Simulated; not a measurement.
# WSe: magnetic order and moments

Aim, for WSe: find which magnetic order is lowest.

Method: DFT PBE, scalar-relativistic, plane waves, PAW for the base; runs at other levels say so in their headings and inputs.

3 further runs of the same task are left out: 1 that didn't finish, 2 set aside as unsound or not needed.

### Step 1. The starting structure

The structure is cubic, space group Fm-3m (No. 225). Conventional cell: a = 5.231 Å, b = 5.231 Å, c = 5.231 Å, α = 90.00°, β = 90.00°, γ = 90.00°. W (site symmetry m-3m) has 6 Se at 2.62 Å as nearest neighbours. Se (site symmetry m-3m) is surrounded by 6 W at 2.62 Å.

As a file:

```
W Se
1.0
     0.00000    2.61556    2.61556
     2.61556    0.00000    2.61556
     2.61556    2.61556    0.00000
W Se
1 1
Cartesian
  0.0000 0.0000 0.0000
  2.6156 2.6156 2.6156
```

It is the result of an earlier relaxation at this level (volume 17.89 Å³/atom; gap on the mesh: none (metal)).

This is a hypothetical structure, made by putting the elements on a prototype's sites.

### Step 2. Start: large parallel starting moments

File input.yaml:

```yaml
crystal:
  lattice:
    - [0.0, 2.6155649628, 2.6155649628]
    - [2.6155649628, 0.0, 2.6155649628]
    - [2.6155649628, 2.6155649628, 0.0]
  atoms:
    - { symbol: W, position: [0.0, 0.0, 0.0], spin: 2.5 }
    - { symbol: Se, position: [0.5, 0.5, 0.5] }
basis:
  ecutwfc: 420
kpoints:
  mp_grid: { grid: [14, 14, 14] }
hamiltonian:
  xc: pbe
scf:
  occupations: { method: gaussian, width: 0.1 }
  lower_state_search: "off"
output:
  forces: true
  stress: true
  eigenvalues: true
  populations: true
magnetization:
  spin_polarized: true
```

The run is started by

```bash
$ dft run input.yaml --threads 1 --pin off --max-ram 2560MiB --backend cpu --events-out ev --progress --plain --runs-dir out
```

The program printed, cut to the lines that bear on the results:

```text
Warning: RAYON_NUM_THREADS=1 ignored (pool sized by the plan → 1); use --threads N
[...]
Pseudopotentials: kind: paw
Pseudopotential: W, paw, valence charge 14, recommended cutoff 420 eV (normal), W.paw
Pseudopotential: Se, paw, valence charge 16, recommended cutoff 420 eV (normal), Se.paw
Functional definition: PBE
[...]
Crystal: 2 atoms, lattice volume = 35.787 Å³
Basis set: ecut = 420 eV, 725 PW (Γ), exchange–correlation on 50×50×50 points (8 copies of the dense FFT grid, shifted against one another)
Bands: 21, of which v1, the nominal top of the filled ones, is band 15 counted from 1 (14 counted from 0)
Symmetry: 48 space group operations
Space group: Fm-3m (ITA 225), of the structure as read, at distance tolerance 3.3e-5 Å
Magnetic group: BNS 225.116 (UNI 1618), of the structure as read, at distance tolerance 3.3e-5 Å
k-points: 104 of 2744
[...]
Starting moments: Σ|m| = 2.5 μB on 1 of 2 sites
[...]
SCF iter   1: F=—  HF=-15851.198011 eV  |F-HF|=—  |Δ(HF+E_count)|=         —  Δρ=5.34e-2 (↑5.33e-2 ↓5.34e-2)  dr2=5.19e-2  dr2_m=9.01e-1  M=1.626 μB ∫|m|=1.642 μB  β_m=0.30  ethr=1.72e-4  ⟨swp⟩=1.0  Hψ=26640  notcnv=0
[...]
spin=Collinear: Kerker preconditioning applied to the charge; magnetization (m = ρ↑ − ρ↓) channel mixes plain (no charge-response kernel on spin).
[...]
spin-set hold released at iteration 7 (site moments contracting): the magnetisation degrees of freedom join the quasi-Newton model from the next iteration; the mixer history was flushed
[...]
WARN: the starting moments were not kept: the SCF closed with an absolute magnetisation of 1.3e-5 μB, where they sum to 2.5 μB in size (1 site). That is at most 0.1 of that sum. Measured as dr2_m measures the in/out step, that magnetisation stands 3.4e-11 eV from none, at or under the [...]
SCF converged after 43 iterations
Stability not told: the lowest value that the SCF's own minimisation read on its close, 8.7e-2 (residual 1.4e-4), is positive but too near zero to vouch for directions that it does not look along: no lower mode is shown, and none is ruled out
Magnetization: 0.0000 μB (15.0000 up, 15.0000 down)
Absolute magnetization: 0.0000 μB (∫|ρ↑−ρ↓|, with the PAW one-centre terms)
Spin contamination: 0.0000 ħ² per cell (⟨S²⟩ above its minimum at these occupations)
Per-site moments (μB) at R_I (Å): [(9.07127215991695e-6, 1.078920547155), (1.5195585206644998e-7, 1.078920547155)]
Free energy (F): -15851.511477 eV
[...]
E sigma→0 (E₀):  -15851.503399 eV
Entropy (-TS):   -0.016157 eV (-8.079 meV/atom)
Fermi energy:    17.522621 eV
[...]
--- Forces (eV/Å), atoms counted from 1 ---
  atom   1  W     -0.00000000     0.00000000     0.00000000
  atom   2  Se    -0.00000000     0.00000000     0.00000000
[...]
--- Stress (GPa, compression-positive) ---
       -0.002057      -0.000000       0.000000
       -0.000000      -0.002057       0.000000
        0.000000      -0.000000      -0.002057
  P = ⅓ Tr σ = -0.0021 GPa (-0.021 kbar)
--- Band table (eV; the first three rows and the last of 208) ---
[... band rows left out ...]
[...]
--- Löwdin populations: 2 sites ---
  site symbol       q [e]    m [muB]
     0      W     13.8326     0.0000
     1     Se     16.0014    -0.0000
  spilling = 0.005536 (of n_electrons = 30.000000)
```

Run time: 73 s. Hardware: 1 thread of Intel Xeon at 2.70GHz, shared host; peak memory 0.67 GiB.

Result: -7925.7517 eV/atom at zero smearing, pressure 0.00 GPa and no gap on the mesh. The moments have vanished. The log warns that the starting moments were lost.

### Step 3. Start: antiferromagnetic, doubled cell, propagation vector (0, 0, 1/2)

File input.yaml:

```yaml
crystal:
  lattice:
    - [0.0, 2.6155649628, 2.6155649628]
    - [2.6155649628, 0.0, 2.6155649628]
    - [5.2311299256, 5.2311299256, 0.0]
  atoms:
    - { symbol: W, position: [1.0, 0.0, 0.0], spin: 1.0 }
    - { symbol: Se, position: [0.5, 0.5, 0.25] }
    - { symbol: W, position: [1.0, 0.0, 0.5], spin: -1.0 }
    - { symbol: Se, position: [0.5, 0.5, 0.75] }
basis:
  ecutwfc: 420
kpoints:
  mp_grid: { grid: [14, 14, 7] }
hamiltonian:
  xc: pbe
scf:
  occupations: { method: gaussian, width: 0.1 }
  lower_state_search: "off"
output:
  forces: true
  stress: true
  eigenvalues: true
  populations: true
magnetization:
  spin_polarized: true
```

The run is started by

```bash
$ dft run input.yaml --threads 1 --pin off --max-ram 2560MiB --backend cpu --events-out ev --progress --plain --runs-dir out
```

The program printed, cut to the lines that bear on the results:

```text
Warning: RAYON_NUM_THREADS=1 ignored (pool sized by the plan → 1); use --threads N
[...]
[... 4 set-up lines as earlier in the session ...]
[...]
Crystal: 4 atoms, lattice volume = 71.574 Å³
Basis set: ecut = 420 eV, 1425 PW (Γ), exchange–correlation on 50×50×100 points (8 copies of the dense FFT grid, shifted against one another)
Bands: 38, of which v1, the nominal top of the filled ones, is band 30 counted from 1 (29 counted from 0)
Symmetry: 12 space group operations
Space group: R-3m (ITA 166), of the structure as read, at distance tolerance 4.2e-5 Å
Magnetic group: BNS 166.102 (UNI 1332), of the structure as read, at distance tolerance 4.2e-5 Å
k-points: 144 of 1372
[...]
Starting moments: Σ|m| = 2 μB on 2 of 4 sites
Starting magnetic order: antiferromagnet; a translation exchanges its spin sublattices: spin-degenerate at every k-point
[...]
WARN: the starting moments were not kept: the SCF closed with an absolute magnetisation of 1.6e-5 μB, where they sum to 2 μB in size (2 sites). That is at most 0.1 of that sum. Measured as dr2_m measures the in/out step, that magnetisation stands 3.1e-11 eV from none, at or under the [...]
Per-site moments (μB) at R_I (Å): [(5.634727660141395e-6, 1.0789205471549999), (5.952625441921399e-16, 1.078920547155), (-5.634727660141397e-6, 1.078920547155), (-5.952626472465411e-16, 1.0789205471549999)]
Free energy (F): -31703.022955 eV
[...]
E sigma→0 (E₀):  -31703.006798 eV
Entropy (-TS):   -0.032315 eV (-8.079 meV/atom)
Fermi energy:    17.522617 eV
[...]
--- Forces (eV/Å), atoms counted from 1 ---
  atom   1  W      0.00000000     0.00000000     0.00000000
  atom   2  Se     0.00000000     0.00000000    -0.00000000
  atom   3  W      0.00000000    -0.00000000     0.00000000
  atom   4  Se    -0.00000000    -0.00000000     0.00000000
[...]
--- Stress (GPa, compression-positive) ---
       -0.002074       0.000003      -0.000003
        0.000003      -0.002074      -0.000003
       -0.000003      -0.000003      -0.002074
  P = ⅓ Tr σ = -0.0021 GPa (-0.021 kbar)
--- Band table (eV; the first three rows and the last of 288) ---
[...]
--- Löwdin populations: 4 sites ---
  site symbol       q [e]    m [muB]
     0      W     13.8326     0.0000
     1     Se     16.0014     0.0000
     2      W     13.8326    -0.0000
     3     Se     16.0014     0.0000
  spilling = 0.005535 (of n_electrons = 60.000000)
```

Wall time 59 s (1 thread of Intel Xeon at 2.70GHz, shared host); peak memory 0.7 GiB.

Result: -7925.7517 eV/atom at zero smearing, pressure 0.00 GPa and no gap on the mesh. The moments have vanished. The log warns that the starting moments were lost.

### Step 4. The magnetic starts in order of energy

All runs keep the base geometry. A propagation vector, in units of the reciprocal vectors, doubles the cell. Energies are extrapolated to zero smearing. Site moments are spin moments in atom-centred spheres that scale with the neighbour distance.

```
                                                          start                    ends  energy above the lowest (meV/atom)  site moments (μB)  gap on the mesh (eV)  pressure (GPa)  CPU time
                                                        no spin  non-magnetic (imposed)                                0.00               none                 metal             0.0      17 s
                                large parallel starting moments            non-magnetic                                0.00     none over 0.05                 metal             0.0      73 s
antiferromagnetic, doubled cell, propagation vector (0, 0, 1/2)            non-magnetic                                0.00     none over 0.05                 metal             0.0      59 s
```

### Step 5. Magnetic start with U = 2 eV: large parallel starting moments

File input.yaml:

```yaml
crystal:
  lattice:
    - [0.0, 2.6155649628, 2.6155649628]
    - [2.6155649628, 0.0, 2.6155649628]
    - [2.6155649628, 2.6155649628, 0.0]
  atoms:
    - { symbol: W, position: [0.0, 0.0, 0.0], spin: 2.5 }
    - { symbol: Se, position: [0.5, 0.5, 0.5] }
basis:
  ecutwfc: 420
kpoints:
  mp_grid: { grid: [14, 14, 14] }
hamiltonian:
  xc: pbe
  hubbard: { sites: [{ species: W, l: d, u_eff: 2.0 }] }
scf:
  occupations: { method: gaussian, width: 0.05 }
output:
  forces: true
  stress: true
  eigenvalues: true
  populations: true
magnetization:
  spin_polarized: true
```

The run is started by

```bash
$ dft run input.yaml --threads 1 --pin off --max-ram 2560MiB --backend cpu --events-out ev --progress --plain --runs-dir out
```

The program printed:

```text
Warning: RAYON_NUM_THREADS=1 ignored (pool sized by the plan → 1); use --threads N
W: projections on atomic orbitals take those of the free atom [Kr 4d10 4f14] 5s2 5p6 5d4 6s2, of charge +0.00 (hamiltonian.pseudopotentials.projection_atoms); the dataset's partial waves leave at most 6.5e-5 of an orbital's norm unspanned inside its sphere
Se: projections on atomic orbitals take those of the free atom [Ar] 3d10 4s2 4p4, of charge +0.00 (hamiltonian.pseudopotentials.projection_atoms); the dataset's partial waves leave at most 2.3e-6 of an orbital's norm unspanned inside its sphere
Engine: dft, x86_64-unknown-linux-gnu
[... 4 set-up lines as earlier in the session ...]
  parameter kappa = 0.804
  parameter beta = 0.06672455060314922
  exchange = pbe_x(kappa = kappa, mu = beta*pi^2/3)
  correlation = pbe_c(beta = beta)
Crystal: 2 atoms, lattice volume = 35.787 Å³
Basis set: ecut = 420 eV, 725 PW (Γ), exchange–correlation on 50×50×50 points (8 copies of the dense FFT grid, shifted against one another)
Bands: 21, of which v1, the nominal top of the filled ones, is band 15 counted from 1 (14 counted from 0)
[... 2 set-up lines as earlier in the session ...]
Magnetic group: BNS 225.116 (UNI 1618), of the structure as read, at distance tolerance 3.3e-5 Å
k-points: 104 of 2744
Non-local potential: W, projectors of the file, l = 0: 3, l = 1: 2, l = 2: 2, l = 3: 1
Non-local potential: Se, projectors of the file, l = 0: 2, l = 1: 2, l = 2: 3, l = 3: 1
PAW form: soft (Blöchl's): semilocal exchange-correlation on the pseudo side does not see the compensation charge
PAW one-centre angular grid: W, 590 points (default); XC on 64 Gauss nodes
PAW one-centre angular grid: Se, 590 points (default); XC on 64 Gauss nodes
Initial density: superposition of atomic densities (chi_scale 0.1, normalization cell)
Starting moments: Σ|m| = 2.5 μB on 1 of 2 sites
Initial wavefunctions: pseudopotential atomic-orbital guess
Functional: x = pbe(κ = 0.804, μ = 0.2195149727645171), c = pbe(β = 0.06672455060314922)
iter 1 solved again at ethr=1.92e-4 eV; its pass at ethr=3.10e-3 eV (dr2=5.77e-2 eV) is discarded
SCF iter   1: F=—  HF=-15848.906404 eV  |F-HF|=—  |Δ(HF+E_count)|=         —  Δρ=4.43e-2 (↑4.36e-2 ↓4.43e-2)  dr2=5.79e-2  dr2_m=5.92e-1  M=2.457 μB ∫|m|=2.492 μB  β_m=0.30  ethr=1.92e-4  ⟨swp⟩=1.0  Hψ=26983  notcnv=0
preconditioner: auto → Kerker (q_TF=auto, 2.649 Å⁻¹)  [metal: Δε(μ)=0.004 eV  Ē_g=10.246 eV  σ=0.050 eV  W_gap=0.04  n_scr=14 (ndim 8)  ℏωp=21.5 eV  f_vac=0.000  D(μ)=2.16/eV (n_scr^D=14)]
spin=Collinear: Kerker preconditioning applied to the charge; magnetization (m = ρ↑ − ρ↓) channel mixes plain (no charge-response kernel on spin).
SCF iter   2: F=—  HF=-15849.200237 eV  |F-HF|=—  |Δ(HF+E_count)|=   2.94e-1  Δρ=3.16e-2 (↑3.16e-2 ↓3.16e-2)  dr2=4.56e-2  dr2_m=2.98e-1  M=2.581 μB ∫|m|=2.617 μB  β_m=0.30  ethr=1.92e-4  ⟨swp⟩=2.5  Hψ=7137  notcnv=0
SCF iter   3: F=—  HF=-15849.381485 eV  |F-HF|=—  |Δ(HF+E_count)|=   1.81e-1  Δρ=2.23e-2 (↑2.23e-2 ↓2.19e-2)  dr2=8.27e-3  dr2_m=1.56e-1  M=2.662 μB ∫|m|=2.697 μB  β_m=1.00  ethr=1.52e-4  ⟨swp⟩=2.4  Hψ=6939  notcnv=0
SCF iter   4: F=—  HF=-15849.562484 eV  |F-HF|=—  |Δ(HF+E_count)|=   1.81e-1  Δρ=4.40e-3 (↑4.40e-3 ↓3.94e-3)  dr2=2.64e-3  dr2_m=5.08e-3  M=2.797 μB ∫|m|=2.846 μB  β_m=1.00  ethr=2.76e-5  ⟨swp⟩=2.4  Hψ=9424  notcnv=0  defer=27
SCF iter   5: F=—  HF=-15849.599182 eV  |F-HF|=—  |Δ(HF+E_count)|=   3.67e-2  Δρ=2.41e-3 (↑2.41e-3 ↓1.80e-3)  dr2=4.06e-3  dr2_m=4.86e-4  M=2.828 μB ∫|m|=2.882 μB  β_m=1.00  ethr=8.80e-6  ⟨swp⟩=2.0  Hψ=7703  notcnv=0  defer=156
SCF iter   6: F=—  HF=-15849.616052 eV  |F-HF|=—  |Δ(HF+E_count)|=   1.69e-2  Δρ=1.79e-3 (↑1.79e-3 ↓1.13e-3)  dr2=2.38e-3  dr2_m=8.34e-5  M=2.834 μB ∫|m|=2.887 μB  β_m=0.30  ethr=8.80e-6  ⟨swp⟩=1.9  Hψ=4739  notcnv=0  defer=157
Mixer restart at iter 6: flushing history
spin-set hold released at iteration 6 (site moments contracting): the magnetisation degrees of freedom join the quasi-Newton model from the next iteration; the mixer history was flushed
SCF iter   7: F=—  HF=-15849.624619 eV  |F-HF|=—  |Δ(HF+E_count)|=   8.57e-3  Δρ=1.60e-3 (↑1.60e-3 ↓8.83e-4)  dr2=1.63e-3  dr2_m=7.66e-5  M=2.832 μB ∫|m|=2.883 μB  β_m=0.65  ethr=7.92e-6  ⟨swp⟩=1.0  Hψ=4190  notcnv=0  defer=157
SCF iter   8: F=—  HF=-15849.634600 eV  |F-HF|=—  |Δ(HF+E_count)|=   9.98e-3  Δρ=6.42e-4 (↑6.42e-4 ↓3.22e-4)  dr2=1.34e-4  dr2_m=3.93e-5  M=2.823 μB ∫|m|=2.869 μB  β_m=0.82  ethr=5.42e-6  ⟨swp⟩=2.0  Hψ=5421  notcnv=0  defer=157
SCF iter   9: F=—  HF=-15849.634716 eV  |F-HF|=—  |Δ(HF+E_count)|=   1.15e-4  Δρ=1.62e-4 (↑1.62e-4 ↓1.44e-4)  dr2=9.94e-6  dr2_m=4.23e-6  M=2.819 μB ∫|m|=2.863 μB  β_m=0.85  ethr=4.48e-7  ⟨swp⟩=2.9  Hψ=7846  notcnv=0  defer=156
SCF iter  10: F=—  HF=-15849.634727 eV  |F-HF|=—  |Δ(HF+E_count)|=   1.15e-5  Δρ=5.18e-5 (↑5.18e-5 ↓4.65e-5)  dr2=1.28e-6  dr2_m=4.71e-7  M=2.817 μB ∫|m|=2.860 μB  β_m=0.78  ethr=3.31e-8  ⟨swp⟩=2.0  Hψ=7134  notcnv=0  defer=156
SCF iter  11: F=—  HF=-15849.634728 eV  |F-HF|=—  |Δ(HF+E_count)|=   6.67e-7  Δρ=2.03e-5 (↑1.63e-5 ↓2.03e-5)  dr2=1.53e-7  dr2_m=6.45e-8  M=2.817 μB ∫|m|=2.860 μB  β_m=0.89  ethr=4.27e-9  ⟨swp⟩=2.0  Hψ=7125  notcnv=0  defer=156
SCF iter  12: F=-15849.634728 eV  HF=-15849.634728 eV  |F-HF|=4.45e-9  |Δ(HF+E_count)|=   3.10e-7  Δρ=3.00e-6 (↑2.76e-6 ↓3.00e-6)  dr2=6.14e-9  dr2_m=9.28e-10  M=2.817 μB ∫|m|=2.859 μB  ethr=3.33e-10  ⟨swp⟩=6.4  Hψ=17463  notcnv=0
SCF 1 converged in 12 iterations: F = -15849.634728 eV  dr2 = 6.14e-9
[... 1 set-up line as earlier in the session ...]
k-points: 288 of 2744
Initial density: read from a saved state, or passed on in memory by an earlier SCF of this step, an earlier step, the calling program or the single point that the run made first
Starting moments: Σ|m| = 2.5 μB on 1 of 2 sites; this step starts from the density that it was given
SCF iter   1: F=—  HF=-15849.223523 eV  |F-HF|=—  |Δ(HF+E_count)|=         —  Δρ=1.46e-2 (↑3.79e-3 ↓1.46e-2)  dr2=3.68e-2  dr2_m=2.11e-2  M=2.633 μB ∫|m|=2.702 μB  ethr=3.33e-6  ⟨swp⟩=1.0  Hψ=94034  notcnv=0
preconditioner: auto → Kerker (q_TF=auto, 2.649 Å⁻¹)  [metal: Δε(μ)=0.002 eV  Ē_g=10.540 eV  σ=0.050 eV  W_gap=0.02  n_scr=14 (ndim 8)  ℏωp=21.5 eV  f_vac=0.000  D(μ)=1.10/eV (n_scr^D=8)]
spin=Collinear: Kerker preconditioning applied to the charge; magnetization (m = ρ↑ − ρ↓) channel mixes plain (no charge-response kernel on spin).
SCF iter   2: F=—  HF=-15849.633874 eV  |F-HF|=—  |Δ(HF+E_count)|=         —  Δρ=1.02e-3 (↑6.73e-4 ↓1.02e-3)  dr2=2.19e-4  dr2_m=1.55e-4  M=2.806 μB ∫|m|=2.849 μB  ethr=3.33e-6  ⟨swp⟩=1.0  Hψ=52553  notcnv=0
SCF iter   3: F=—  HF=-15849.634725 eV  |F-HF|=—  |Δ(HF+E_count)|=   8.51e-4  Δρ=9.13e-5 (↑6.67e-5 ↓9.13e-5)  dr2=2.88e-6  dr2_m=1.40e-6  M=2.818 μB ∫|m|=2.861 μB  ethr=7.29e-7  ⟨swp⟩=1.0  Hψ=26922  notcnv=0
SCF iter   4: F=-15849.634728 eV  HF=-15849.634728 eV  |F-HF|=1.41e-9  |Δ(HF+E_count)|=   3.31e-6  Δρ=3.22e-6 (↑3.22e-6 ↓2.47e-6)  dr2=6.06e-9  dr2_m=1.61e-9  M=2.817 μB ∫|m|=2.859 μB  ethr=3.33e-10  ⟨swp⟩=1.9  Hψ=29464  notcnv=0
SCF iter   5: F=-15849.634728 eV  HF=-15849.634728 eV  |F-HF|=1.50e-9  |Δ(HF+E_count)|=  1.96e-10  Δρ=3.26e-6 (↑3.26e-6 ↓2.46e-6)  dr2=6.22e-9  dr2_m=1.63e-9  M=2.817 μB ∫|m|=2.859 μB  ethr=2.02e-11  ⟨swp⟩=1.0  Hψ=40392  notcnv=0
SCF 2 converged in 5 iterations: F = -15849.634728 eV  dr2 = 6.22e-9
an SCF from another whole filling of 1 corrected shell (1 electron), with 36 of the crystal's symmetry operations given up (288 k-points in place of 104), reached no lower state that the run goes on to. This is no proof of a minimum. Whole fillings of corrected shells: 1 of 1 tried, 0 with no close
SCF converged after 12 iterations
Magnetization: 2.8166 μB (16.4083 up, 13.5917 down)
Absolute magnetization: 2.8555 μB (∫|ρ↑−ρ↓|, with the PAW one-centre terms)
Spin contamination: 0.0262 ħ² per cell (⟨S²⟩ above its minimum at these occupations)
Per-site moments (μB) at R_I (Å): [(1.9804162515022432, 1.078920547155), (0.02732693743476348, 1.078920547155)]
Free energy (F): -15849.634728 eV
Harris-Foulkes:  -15849.634728 eV  (|F-HF|=4.45e-9)
Internal energy: -15849.633661 eV  (E = F + TS)
E sigma→0 (E₀):  -15849.634195 eV
Entropy (-TS):   -0.001067 eV (-0.533 meV/atom)
Fermi energy:    17.492867 eV
--- Per-component energies (eV) ---
  E_band       = -419.449694
  E_kinetic    = 576.156001
  E_local      = -2773.815912  (includes V_loc(G=0)·N_el)
  E_nonlocal   = -589.819008
  E_hartree    = 1309.233340
  E_xc         = -372.209733
  E_vxc        = -338.656958  (∫ρ·V_xc dr)
  E_hubbard    = 1.551515  (on-site DFT+U / exact-exchange correction)
  E_vhub       = -2.036793  (the Hubbard potential's part of the band-sum identity)
  E_paw        = -10476.526234  (= ΣΔE_a)
  E_vpaw       = 90.253440  (= ΣTr[D̂ρ^β])
  E_aug_tail   = -0.000656  (compensation charges beyond the density's cutoff)
  E_ewald      = -3524.202974
  E_smearing   = -0.001067  (= −TS)
  E_closure    = -0.000000  (closes the sum)
  Σ components = -15849.634728   (vs F -15849.634728, Δ=0.00e0)
--- Forces (eV/Å), atoms counted from 1 ---
  atom   1  W     -0.00000000     0.00000000    -0.00000000
  atom   2  Se    -0.00000000     0.00000000     0.00000000
  max |Σ_I F_I| component: 5.00e-30 eV/Å
--- Stress (GPa, compression-positive) ---
       14.412399       0.000000      -0.000000
        0.000000      14.412399       0.000000
       -0.000000      -0.000000      14.412399
  P = ⅓ Tr σ = 14.4124 GPa (144.124 kbar)
--- Band table (eV; the first three rows and the last of 208) ---
  k-point 0 ↑: bands = ["-57.0680", "-31.8620", "-31.8620", "-31.8436", "-31.8436", "-31.8436", "-21.5647", "-21.5647", "-21.5647", "0.8256", "13.8544", "13.8544", "13.8544", "14.8016", "14.8016", "14.8016", "15.3735", "15.3735", "18.5211", "24.7951", "30.1005"]
  k-point 1 ↑: bands = ["-57.0679", "-31.8621", "-31.8621", "-31.8435", "-31.8435", "-31.8435", "-21.5696", "-21.5650", "-21.5650", "0.8962", "13.3527", "13.7030", "13.7030", "14.3563", "14.3563", "14.8587", "16.1555", "16.1555", "19.0282", "24.9469", "29.0136"]
  k-point 2 ↑: bands = ["-57.0676", "-31.8622", "-31.8622", "-31.8435", "-31.8434", "-31.8434", "-21.5831", "-21.5659", "-21.5659", "1.1021", "12.2997", "13.0805", "13.0805", "14.3983", "14.3983", "14.9667", "17.2800", "17.2800", "20.1425", "25.1860", "27.7685"]
  k-point 103 ↓: bands = ["-56.0168", "-31.8554", "-31.8546", "-31.8450", "-31.8447", "-31.8441", "-20.2066", "-20.1958", "-20.1761", "2.7230", "11.3915", "11.5659", "11.7954", "17.8004", "18.5221", "18.9088", "20.0618", "20.2507", "24.2600", "26.4112", "26.6935"]
Occupation matrices written to <dir>
--- Löwdin populations: 2 sites ---
  site symbol       q [e]    m [muB]
     0      W     13.7352     2.8262
     1     Se     16.1333    -0.0417
  spilling = 0.004384 (of n_electrons = 30.000000)
```

It took 89 s on 1 thread of Intel Xeon at 2.70GHz, shared host; peak memory 1.3 GiB.

Result: -7924.8171 eV/atom at zero smearing, pressure 14.41 GPa and no gap on the mesh. Site moments in spheres: W +1.98 μB; cell moment 2.82 μB. 

[end of part 1 of 2]
